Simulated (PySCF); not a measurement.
# C2H11BO2Si2: a tour of settings

Aim: see how C2H11BO2Si2 (`OB(O)[SiH2]CC[SiH3]`) answers to the choice of functional, basis, grid and SCF options, and what happens with inputs that are wrong on purpose.

Computed with PySCF 2.14.0, with density-fitted response routines of our own, on a single molecule in the gas phase. Atoms are numbered from 0 throughout.

## (1) The molecule as given

18 atoms, charge 0, multiplicity 1; geometry from: GFN2-xTB.

Bonds of the start (Å): O0–B1 1.35, B1–O2 1.37, B1–Si3 1.97, Si3–C4 1.91, C4–C5 1.53, C5–Si6 1.90, O0–H7 0.96, O2–H8 0.95, Si3–H9 1.48, Si3–H10 1.49, C4–H11 1.09, C4–H12 1.09, C5–H13 1.09, C5–H14 1.09, Si6–H15 1.47, Si6–H16 1.47, Si6–H17 1.46.

## (2) Shielding tensors: TPSS/cc-pCVDZ

Job settings and geometry (Å):

```
{"job": {"kind": "nmr", "xc": "TPSS", "basis": "cc-pCVDZ", "pop": false, "grid": 0, "scf": {"max_cycle": 94}}, "charge": 0, "multiplicity": 1}
O      2.878520    -0.333385    -1.368813
B      2.833942    -0.131348    -0.035723
O      3.993557    -0.374087     0.644348
Si     1.151761     0.515869     0.767933
C     -0.420661    -0.159738    -0.074007
C     -1.712543     0.414630     0.505602
Si    -3.265839    -0.295320    -0.326612
H      3.727883    -0.628233    -1.706212
H      3.992353    -0.242505     1.589909
H      1.033924     1.990032     0.770959
H      1.040977     0.176068     2.209639
H     -0.442941    -1.248993     0.010235
H     -0.375801     0.059024    -1.142934
H     -1.695105     1.501010     0.403384
H     -1.741137     0.215745     1.578514
H     -3.313613    -1.745934    -0.119820
H     -3.229550    -0.021120    -1.765775
H     -4.464486     0.314603     0.253438
```

Level: TPSS/cc-pCVDZ.

Launch:

```
> OMP_NUM_THREADS=1 python probes_run.py task.json out
```

This one command runs all jobs of the session in turn.

The log of the run:

```text
KeyError: 'Element h (Z=1) not found in basis cc-pCVDZ version 0'
```

It took 0.03 s on 1 thread of Arm Neoverse V1, shared host.

Why it failed: The basis cc-pCVDZ has no functions for an element of the molecule, so the input was refused before any integral. Cure: choose a basis that covers all elements.

## (3) Ultraviolet spectrum: PBE0/def2-SVPD

Settings changed since step 2:

```diff
@@ -1,2 +1,2 @@
-{"job": {"kind": "nmr", "xc": "TPSS", "basis": "cc-pCVDZ", "pop": false, "grid": 0, "scf": {"max_cycle": 94}}, "charge": 0, "multiplicity": 1}
+{"job": {"kind": "uv", "xc": "PBE0", "basis": "def2-SVPD", "nstates": 25, "ntriplets": 0, "tda": false}, "charge": 0, "multiplicity": 1}
 O      2.878520    -0.333385    -1.368813
```

Method: TDDFT PBE0/def2-SVPD, vertical, gas phase, core orbitals frozen in the response.

The log of the run:

```text
coarse grid: 15504 points
cycle   1  E = -836.0647739901  dE =  4.773e-01  |g| = 8.379e-01  |ddm| = 5.288e+00
cycle   2  E = -835.9064448705  dE =  1.583e-01  |g| = 1.230e+00  |ddm| = 2.021e+00
cycle   3  E = -836.2047860189  dE = -2.983e-01  |g| = 6.457e-02  |ddm| = 1.166e+00
cycle   4  E = -836.2055183292  dE = -7.323e-04  |g| = 3.005e-02  |ddm| = 1.284e-01
cycle   5  E = -836.2057403040  dE = -2.220e-04  |g| = 7.836e-03  |ddm| = 5.065e-02
cycle   6  E = -836.2057564567  dE = -1.615e-05  |g| = 2.000e-03  |ddm| = 1.366e-02
cycle   7  E = -836.2057575452  dE = -1.088e-06  |g| = 2.804e-04  |ddm| = 3.804e-03
final grid: 138984 points
cycle   8  E = -836.3222645079  dE = -3.751e-05  |g| = 7.529e-03  |ddm| = 9.146e-02
cycle   9  E = -836.3222527292  dE =  1.178e-05  |g| = 1.046e-02  |ddm| = 2.000e-02
cycle  10  E = -836.3222778413  dE = -2.511e-05  |g| = 5.360e-04  |ddm| = 1.137e-02
cycle  11  E = -836.3222779053  dE = -6.403e-08  |g| = 1.798e-04  |ddm| = 1.046e-03
cycle  12  E = -836.3222779108  dE = -5.516e-09  |g| = 8.170e-05  |ddm| = 2.751e-04
cycle  13  E = -836.3222779123  dE = -1.490e-09  |g| = 1.589e-05  |ddm| = 1.059e-04
cycle  14  E = -836.3222779124  dE = -5.161e-11  |g| = 6.561e-06  |ddm| = 2.762e-05
converged SCF energy = -836.3222779124

Static polarisability (au): isotropic 104.556, principal 84.774 96.894 132.000

Singlet excitations
state   eV       nm        f      main configurations
  1   6.1679    201.0   0.04754   H->L 0.96
  2   6.8140    182.0   0.06918   H->L+1 0.91
  3   6.9004    179.7   0.01772   H->L+2 0.81, H-1->L 0.10
  4   6.9962    177.2   0.02263   H-1->L 0.80, H->L+2 0.11
  5   7.4143    167.2   0.04052   H->L+3 0.84
  6   7.6036    163.1   0.02895   H-2->L 0.85
  7   7.6167    162.8   0.03701   H-1->L+1 0.77, H->L+4 0.10
  8   7.7639    159.7   0.16029   H->L+4 0.55, H-1->L+1 0.17, H->L+5 0.09
  9   7.8923    157.1   0.20432   H-1->L+2 0.61, H->L+4 0.13
 10   7.9487    156.0   0.01678   H->L+5 0.79, H->L+4 0.10
 11   8.0218    154.6   0.01834   H->L+6 0.82
 12   8.1528    152.1   0.00819   H-2->L+1 0.41, H->L+7 0.33, H->L+8 0.15
 13   8.1548    152.0   0.01210   H-2->L+1 0.43, H->L+7 0.32, H->L+8 0.15
 14   8.2280    150.7   0.01074   H-3->L 0.83
 15   8.2565    150.2   0.04233   H-5->L 0.55, H->L+8 0.16
 16   8.2850    149.6   0.03086   H->L+8 0.42, H->L+7 0.20, H-5->L 0.18
 17   8.3152    149.1   0.00499   H-5->L+1 0.86
 18   8.3427    148.6   0.07423   H-4->L 0.81
 19   8.4432    146.8   0.04134   H-2->L+2 0.82
 20   8.5007    145.9   0.01877   H-1->L+3 0.71
 21   8.5832    144.4   0.01518   H-3->L+2 0.56, H-3->L+3 0.18
 22   8.6570    143.2   0.00407   H->L+9 0.67
 23   8.6639    143.1   0.02239   H-4->L+2 0.46, H-4->L+3 0.22
 24   8.6957    142.6   0.02298   H->L+10 0.79, H->L+9 0.09
 25   8.7214    142.2   0.00746   H-9->L 0.27, H-8->L 0.26, H-7->L 0.17
```

It took 81 s on 1 thread of Arm Neoverse V1, shared host; peak memory 1 GiB.

Frontier orbitals and where they lie:

| orbital | eV | atoms |
| --- | --- | --- |
| HOMO−3 | -9.34 | Si6 32 %, H15 22 %, H16 17 % |
| HOMO−2 | -9.13 | Si3 34 %, H10 22 %, H9 20 % |
| HOMO−1 | -8.61 | Si3 28 %, B1 17 %, C4 10 % |
| HOMO | -7.63 | C4 20 %, C5 20 %, Si3 17 % |
| LUMO | -0.34 | B1 30 %, Si3 26 %, O2 13 % |
| LUMO+1 | 0.03 | B1 40 %, O2 17 %, H8 12 % |
| LUMO+2 | 0.38 | Si3 15 %, Si6 13 %, O2 10 % |

With each of the 25 states as a Gaussian band of 0.4 eV half-width at 1/e, the curve within the window shown has maxima at 157 nm (ε 21,000) L/(mol cm). Beyond the last state computed it falls off for lack of states. The curve at chosen wavelengths:

| nm | ε (L/mol/cm) |
| --- | --- |
| 137 | 1948 |
| 140 | 4783 |
| 144 | 9919 |
| 147 | 13519 |
| 151 | 17498 |
| 154 | 19912 |
| 157 | 20759 |
| 161 | 17869 |
| 164 | 13628 |
| 168 | 8385 |
| 171 | 6076 |
| 174 | 5129 |
| 178 | 4885 |
| 181 | 4687 |
| 185 | 4007 |
| 188 | 3368 |
| 191 | 2847 |
| 195 | 2459 |
| 198 | 2306 |
| 202 | 2071 |
| 205 | 1797 |
| 208 | 1454 |
| 212 | 976 |
| 215 | 666 |
| 219 | 361 |
| 222 | 213 |

Leading natural transition orbitals of singlet state 9: the hole lies on Si3 19 %; H9 18 %; B1 15 %; the particle on H7, H10 about 12 % each; Si3 9 %; H8, H9, H12 about 9 % each.

Leading natural transition orbitals of singlet state 1: the hole lies on C4 20 %; Si3 16 %; C5 14 %; the particle on B1 39 %; Si3 13 %; H9 12 %.

Further results of this job:

| property | computed |
| --- | --- |
| dipole moment (D) | 1.73 |
| polarisability (Å³) | 15.49 |
| HOMO–LUMO gap (eV) | 7.29 |
| −ε(HOMO) (eV) | 7.63 |

Orbitals, density, ELF and potential are computed afterwards from the orbital file.

Frontier orbitals at PBE0/def2-SVPD, with the share of their density that lies nearest to each atom:

| orbital | energy (eV) | lies on |
| --- | --- | --- |
| HOMO | -7.63 | C4, C5 about 18 % each; Si3 14 %; Si6 10 % |
| LUMO | -0.34 | B1 38 %; Si3 13 %; H9 12 % |

ELF in a plane through or near 8 of the atoms.

Ten even steps from '0' (0.00) to '9' (1.00):
```
0000000000000000000000000000
0000000000000000000000000000
0000000000000000000000000000
0000001001000000000010000000
0000036524300000002675100000
0000069978700143006999400000
0000049838600588206999400000
0000001687200799404777200000
0001321333312677423130442000
0002676482946723767171997100
0003688739531978719619999300
0001366448155666357659999200
0000134114141312675218999000
0000011001577201784001761000
0000000001688300572000000000
0000000000365100010000000000
0000000000122000000000000000
0000000000000000000000000000
0000000000000000000000000000
0000000000000000000000000000
```
The map spans 14.1 Å across and 9.3 Å up, centred on the molecule. Atoms in the plane (x, y in Å): O0 (-2.8, 1.6), B1 (-2.8, 0.3), Si3 (-1.2, -0.8), C4 (0.4, 0.2), C5 (1.7, -0.6), Si6 (3.3, 0.4), H7 (-3.6, 2.1), H17 (4.5, -0.4).

log10 of the density (e/Å³) in the same plane.

Ten even steps from '0' (-4.0) to '9' (2.0):
```
0000000000000000000000000000
0000000000000000000000000000
0000011222100000001111000000
0000123333210011112222100000
0000134554321122223333210000
0001246676532333334454321000
0001246787533454434565432000
0012345677544566545666432100
0013455676555676555676543210
0013466686655677666786654210
0023567666676666776666754210
0013466556698666686556654210
0012455545586555666545543210
0001234334565544555433332100
0000122233555433444322221000
0000001123344322332211000000
0000000012233221111100000000
0000000001222110000000000000
0000000000000000000000000000
0000000000000000000000000000
```
The map spans 14.1 Å across and 9.3 Å up, centred on the molecule. Atoms in the plane (x, y in Å): O0 (-2.8, 1.6), B1 (-2.8, 0.3), Si3 (-1.2, -0.8), C4 (0.4, 0.2), C5 (1.7, -0.6), Si6 (3.3, 0.4), H7 (-3.6, 2.1), H17 (4.5, -0.4).

On the surface of density 0.002 e/bohr³ the electrostatic potential runs from -1.05 V near O0 to 2.43 V near H8.

## (4) Indirect couplings: PW91/SBKJC-VDZ

Settings changed since step 3:

```diff
@@ -1,2 +1,2 @@
-{"job": {"kind": "uv", "xc": "PBE0", "basis": "def2-SVPD", "nstates": 25, "ntriplets": 0, "tda": false}, "charge": 0, "multiplicity": 1}
+{"job": {"kind": "j", "xc": "PW91", "basis": "SBKJC-VDZ", "scf": {"max_cycle": 92}}, "charge": 0, "multiplicity": 1}
 O      2.878520    -0.333385    -1.368813
```

Method: PW91/SBKJC-VDZ indirect spin-spin coupling, non-relativistic, gas phase.

The log of the run:

```text
final grid: 138984 points
cycle   1  E = -58.8737304339  dE = -2.183e+00  |g| = 2.560e+00  |ddm| = 6.509e+00
cycle   2  E = -57.7949209069  dE =  1.079e+00  |g| = 3.091e+00  |ddm| = 5.633e+00
cycle   3  E = -60.3674089125  dE = -2.572e+00  |g| = 1.865e-01  |ddm| = 3.233e+00
cycle   4  E = -60.3647418131  dE =  2.667e-03  |g| = 2.230e-01  |ddm| = 6.321e-01
cycle   5  E = -60.3783157874  dE = -1.357e-02  |g| = 4.256e-02  |ddm| = 2.996e-01
cycle   6  E = -60.3786797150  dE = -3.639e-04  |g| = 2.272e-02  |ddm| = 6.985e-02
cycle   7  E = -60.3787939884  dE = -1.143e-04  |g| = 5.864e-03  |ddm| = 2.587e-02
cycle   8  E = -60.3788029983  dE = -9.010e-06  |g| = 7.433e-04  |ddm| = 1.028e-02
cycle   9  E = -60.3788031556  dE = -1.573e-07  |g| = 1.611e-04  |ddm| = 1.497e-03
cycle  10  E = -60.3788031648  dE = -9.232e-09  |g| = 5.758e-05  |ddm| = 4.195e-04
cycle  11  E = -60.3788031659  dE = -1.074e-09  |g| = 1.531e-05  |ddm| = 1.155e-04
cycle  12  E = -60.3788031660  dE = -7.162e-11  |g| = 3.475e-06  |ddm| = 2.872e-05
converged SCF energy = -60.3788031660

Indirect spin-spin couplings (Hz)
  i      j    bonds     total        FC       PSO       DSO        SD
  0 O    1 B    1      3.705     0.000     4.043    -0.129    -0.209
  0 O    3 Si   2     -0.021    -0.000    -0.024     0.005    -0.002
  0 O    4 C    3      0.018    -0.000     0.026    -0.008         -
  0 O    7 H    1     -8.341    -0.007    -7.785    -0.549         -
  0 O    8 H    3      0.928     0.001     0.658     0.270         -
  0 O    9 H    3      0.045     0.000     0.029     0.016         -
  0 O   10 H    3      0.081     0.000     0.036     0.045         -
  1 B    2 O    1      3.966     0.000     4.133    -0.125    -0.042
  1 B    3 Si   1     -0.165    -0.000     0.019    -0.126    -0.058
  1 B    4 C    2      0.019     0.000    -0.001     0.054    -0.034
  1 B    5 C    3      0.045     0.000     0.035    -0.000     0.011
  1 B    7 H    2     -1.894     0.002    -1.172    -0.697    -0.027
  1 B    8 H    2     -1.612     0.001    -0.898    -0.724     0.009
  1 B    9 H    2      0.291     0.001     0.069     0.181     0.040
  1 B   10 H    2      0.242     0.001     0.050     0.170     0.021
  1 B   11 H    3      0.165    -0.000     0.039     0.131    -0.005
  1 B   12 H    3      0.108    -0.000     0.008     0.113    -0.013
  2 O    3 Si   2     -0.045     0.000    -0.062     0.004     0.013
  2 O    4 C    3      0.012     0.000     0.008     0.003         -
  2 O    7 H    3      0.664     0.000     0.662     0.002         -
  2 O    8 H    1     -8.414    -0.009    -7.872    -0.534         -
  2 O    9 H    3      0.116     0.000     0.100     0.016         -
  2 O   10 H    3      0.128     0.000     0.140    -0.012         -
  3 Si   4 C    1     -0.129     0.000     0.010    -0.076    -0.064
  3 Si   5 C    2      0.021    -0.000     0.016    -0.007     0.011
  3 Si   6 Si   3     -0.003    -0.000     0.009    -0.013     0.001
  3 Si   7 H    3      0.197     0.000    -0.058     0.257    -0.002
  3 Si   8 H    3     -0.012     0.000     0.022    -0.032    -0.002
  3 Si   9 H    1     -0.167     0.000     0.132    -0.255    -0.045
  3 Si  10 H    1     -0.168     0.000     0.130    -0.256    -0.042
  3 Si  11 H    2     -0.007     0.000    -0.009     0.031    -0.029
  3 Si  12 H    2     -0.015     0.000    -0.011     0.026    -0.030
  3 Si  13 H    3     -0.001     0.000     0.024    -0.024    -0.002
  3 Si  14 H    3     -0.003     0.000     0.027    -0.028    -0.002
  4 C    5 C    1     -0.073     0.000    -0.218     0.145         -
  4 C    6 Si   2      0.017    -0.000     0.008    -0.003     0.012
  4 C    9 H    2      0.115    -0.002     0.049     0.068         -
  4 C   10 H    2      0.123    -0.002     0.054     0.071         -
  4 C   11 H    1      1.377     0.007     0.742     0.628         -
  4 C   12 H    1      1.313     0.006     0.685     0.621         -
  4 C   13 H    2      0.037     0.002     0.121    -0.086         -
  4 C   14 H    2      0.039     0.002     0.123    -0.086         -
  4 C   15 H    3      0.003    -0.000    -0.000     0.003         -
  4 C   16 H    3      0.005    -0.000    -0.002     0.007         -
  4 C   17 H    3     -0.076    -0.001     0.026    -0.102         -
  5 C    6 Si   1     -0.116    -0.000     0.009    -0.064    -0.062
  5 C    9 H    3      0.013    -0.000    -0.015     0.028         -
  5 C   10 H    3      0.006    -0.000    -0.012     0.019         -
  5 C   11 H    2      0.032     0.002     0.117    -0.087         -
  5 C   12 H    2      0.022     0.002     0.106    -0.087         -
  5 C   13 H    1      1.344     0.001     0.743     0.601         -
  5 C   14 H    1      1.362     0.001     0.758     0.603         -
  5 C   15 H    2      0.074    -0.002     0.042     0.034         -
  5 C   16 H    2      0.073    -0.002     0.042     0.034         -
  5 C   17 H    2      0.085    -0.002     0.056     0.032         -
  6 Si  11 H    3     -0.000     0.000     0.016    -0.014    -0.003
  6 Si  12 H    3      0.002     0.000     0.013    -0.009    -0.002
  6 Si  13 H    2      0.025     0.000    -0.020     0.073    -0.028
  6 Si  14 H    2      0.025     0.000    -0.020     0.072    -0.028
  6 Si  15 H    1     -0.128     0.000     0.113    -0.189    -0.052
  6 Si  16 H    1     -0.128     0.000     0.113    -0.189    -0.053
  6 Si  17 H    1     -0.124    -0.000     0.109    -0.181    -0.053
  7 H    8 H    4     -2.285    -0.312     0.192    -2.165         -
  7 H    9 H    4     -0.981    -0.281     0.239    -0.939         -
  7 H   10 H    4      1.772     2.425     0.248    -0.900         -
  7 H   11 H    5     -0.491     0.064     0.174    -0.729         -
  7 H   12 H    5     -0.635     0.003     0.151    -0.789         -
  7 H   13 H    6     -0.428    -0.002     0.200    -0.626         -
  7 H   14 H    6     -0.391     0.038     0.228    -0.657         -
  7 H   15 H    7     -0.230     0.001     0.113    -0.343         -
  7 H   16 H    7     -0.227     0.004     0.105    -0.336         -
  7 H   17 H    7     -0.260    -0.020     0.130    -0.370         -
  8 H    9 H    4     -0.232    -0.159    -0.015    -0.057         -
  8 H   10 H    4      0.345    -0.066    -0.304     0.715         -
  8 H   11 H    5     -0.161     0.012     0.073    -0.247         -
  8 H   12 H    5     -0.322     0.021     0.198    -0.541         -
  9 H   10 H    2     -6.337    -6.273     0.016    -0.080         -
  9 H   11 H    3      6.567     6.994     0.328    -0.755         -
  9 H   12 H    3      1.117     1.209     0.038    -0.129         -
  9 H   13 H    4      0.210    -0.121    -0.352     0.682         -
  9 H   14 H    4     -0.243    -0.155    -0.014    -0.074         -
  9 H   17 H    5     -0.242    -0.151     0.111    -0.202         -
 10 H   11 H    3      1.442     1.504     0.001    -0.062         -
 10 H   12 H    3      6.276     6.695     0.324    -0.743         -
 10 H   13 H    4     -0.294    -0.159     0.033    -0.168         -
 10 H   14 H    4      0.202    -0.110    -0.337     0.649         -
 10 H   17 H    5     -0.217    -0.121     0.110    -0.207         -
 11 H   12 H    2    -12.201   -11.559     0.703    -1.345         -
 11 H   13 H    3      8.902     9.832     0.699    -1.629         -
 11 H   14 H    3      1.839     2.188     0.109    -0.458         -
 11 H   15 H    4      0.163    -0.099    -0.294     0.556         -
 11 H   16 H    4     -0.271    -0.138     0.029    -0.161         -
 11 H   17 H    4     -0.153     0.101     0.145    -0.399         -
 12 H   13 H    3      2.112     2.436     0.087    -0.410         -
 12 H   14 H    3      9.060     9.988     0.695    -1.623         -
 12 H   15 H    4     -0.297    -0.141     0.054    -0.209         -
 12 H   16 H    4      0.173    -0.091    -0.291     0.555         -
 12 H   17 H    4     -0.201     0.048     0.143    -0.392         -
 13 H   14 H    2    -12.288   -11.569     0.728    -1.446         -
 13 H   15 H    3      6.550     7.047     0.316    -0.813         -
 13 H   16 H    3      0.879     1.029     0.043    -0.193         -
 13 H   17 H    3      0.684     0.786     0.047    -0.148         -
 14 H   15 H    3      1.094     1.231     0.030    -0.166         -
 14 H   16 H    3      6.579     7.077     0.314    -0.812         -
 14 H   17 H    3      0.534     0.644     0.055    -0.165         -
 15 H   16 H    2     -1.221    -0.982     0.067    -0.307         -
 15 H   17 H    2     -1.626    -1.380     0.093    -0.339         -
 16 H   17 H    2     -1.518    -1.273     0.094    -0.339         -
```

Run time: 13 s. Hardware: 1 thread of Arm Neoverse V1, shared host; peak memory 0.64 GiB.

A normal end doesn't make this result sound: the basis SBKJC-VDZ leaves the core to a potential or lacks core functions, which properties at the nuclei need.

(Part 1 of 2 ends here.)
